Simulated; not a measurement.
# GeH2: the cost of one run

Method: DFT PBE, scalar-relativistic, plane waves, PAW.

The COD entry's cell or inner coordinates are ideal or old and differ from later refinements, so a difference from it is no clean test against experiment.

**1. The structure to begin with**

Symmetry: I4/mmm, No. 139, tetragonal system. The conventional cell has a = 3.535 Å, b = 3.535 Å, c = 4.417 Å, α = 90.00°, β = 90.00°, γ = 90.00°. Around Zr (site symmetry 4/mmm) lie 8 H at 2.08 Å. H (site symmetry -4m2) has 4 Zr at 2.08 Å as nearest neighbours.

As a file:

```
Zr H
1.0
    -1.76741    1.76741    2.20851
     1.76741   -1.76741    2.20851
     1.76741    1.76741   -2.20851
Zr H
1 2
Direct
  0.00000 0.00000 0.00000
  0.75000 0.25000 0.50000
  0.25000 0.75000 0.50000
```

This cell was relaxed beforehand with the same method: volume 9.20 Å³/atom, gap on the mesh none (metal).

**2. Zr → Ge: the starting cell**

GeH2 starts from the relaxed positions of ZrH2, with all lengths scaled by 0.856, a guess from tabulated radii.

**3. A first look at the start (GeH2)**

Input file input.yaml:

```yaml
crystal:
  lattice:
    - [-1.5134195407, 1.5134195407, 1.8911374473]
    - [1.5134195407, -1.5134195407, 1.8911374473]
    - [1.5134195407, 1.5134195407, -1.8911374473]
  atoms:
    - { symbol: Ge, position: [0.0, 0.0, 0.0] }
    - { symbol: H, position: [0.75, 0.25, 0.5] }
    - { symbol: H, position: [0.25, 0.75, 0.5] }
basis:
  ecutwfc: 420
kpoints:
  mp_grid: { grid: [8, 8, 8] }
hamiltonian:
  xc: pbe
scf:
  occupations: { method: gaussian, width: 0.1 }
output:
  forces: true
  stress: true
  eigenvalues: true
```

What time and memory should one allow on 1 thread of an Arm CPU, shared host?

About 1.1 s, with a peak of 0.26 GiB.
